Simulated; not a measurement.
This script for vertical energies of changing the electron count of C₂H₄FGeN, SMILES C#[C][GeH]([NH2])[F] with the program, Python API holds a mistake.

Script `ip.py`:
```python
"""Vertical ionisation energy and electron affinity of C2H4FGeN."""

import logging
import sys

import dft as az

logging.basicConfig(stream=sys.stdout, format="%(levelname)s %(message)s")
log = logging.getLogger("dft_job")
log.setLevel(logging.INFO)


def single_point(molecule, charge=0, unpaired=0):
    calc = (
        molecule.calculation()
        .basis(gaussian="def2-SVPD")
        .functional("pbe", dispersion="d4")
    )
    if charge:
        calc = calc.charge(charge)
    if unpaired:
        calc = calc.spin("collinear", total=unpaired)
    report = calc.run(threads=1, backend="cpu").report
    if report["published_state_doubts"]:
        print("  doubts:", report["published_state_doubts"])
    return report["etot"]

mol = (
    az.Crystal.molecule()
    .atom("C", (2.2924, 0.1722, -0.6041))
    .atom("C", (1.2206, 0.1327, -0.0545))
    .atom("Ge", (-0.4643, 0.0702, 0.8081))
    .atom("N", (-1.8022, -0.2153, -0.4587))
    .atom("F", (-0.4749, -1.2408, 1.9761))
    .atom("H", (3.2335, 0.207, -1.0867))
    .atom("H", (-0.721, 1.4142, 1.5361))
    .atom("H", (-1.7258, 0.5582, -1.1563))
    .atom("H", (-1.5583, -1.0984, -0.9601))
)

# total-energy differences at one geometry
parent = single_point(mol, 0, 0)
cation = single_point(mol, 1, 1)
log.info(f"E(N)   = {parent:.5f} eV")
log.info(f"E(N-1) = {cation:.5f} eV  (1 unpaired)")
log.info(f"vertical ionisation energy {cation - parent:.3f} eV")
anion = single_point(mol, -1, 1)
log.info(f"E(N+1) = {anion:.5f} eV  (1 unpaired)")
log.info(f"vertical electron affinity {parent - anion:.3f} eV" + ("" if anion < parent else " (unbound in this basis)"))
log.info(f"fundamental gap IP - EA = {cation + anion - 2 * parent:.3f} eV")
```

```console
$ python ip.py
Traceback (most recent call last):
  File "ip.py", line 42, in <module>
    parent = single_point(mol, 0, 0)
  File "ip.py", line 26, in single_point
    return report["etot"]
           ~~~~~~^^^^^^^^
KeyError: 'etot'
$ echo $?
1
```

What is wrong, and how is it mended?

The fault: the report has no such key (the free energy stands under free_energy_ev). The correction:

```diff
--- before
+++ after
@@ -25,3 +25,3 @@
         print("  doubts:", report["published_state_doubts"])
-    return report["etot"]
+    return report["free_energy_ev"]
```

The mended script runs so:

```console
$ python ip.py
INFO E(N)   = -62836.59413 eV
INFO E(N-1) = -62826.70506 eV  (1 unpaired)
INFO vertical ionisation energy 9.889 eV
INFO E(N+1) = -62835.78000 eV  (1 unpaired)
INFO vertical electron affinity -0.814 eV (unbound in this basis)
INFO fundamental gap IP - EA = 10.703 eV
```

Caveats:
- Total energies depend on the basis set; only differences at equal settings carry meaning.
- The geometry is a force-field or estimated start, not a minimum of this method, and the basis set is short of its limit. All parts are taken at fixed geometry, without zero-point energy. At an unrelaxed start these energies can be a whole eV from those at the minimum, and a small affinity can change sign.
- A negative electron affinity means that the anion is unbound here; its size hangs on the basis and tends to about zero as the basis grows, and so does its part in any gap built on it.
- Hardware and time: 63 s on 1 thread of Arm Neoverse V2 (shared host), peak memory 0.5 GiB.

(Lines on the test bed's own set-up are left out of the output.)
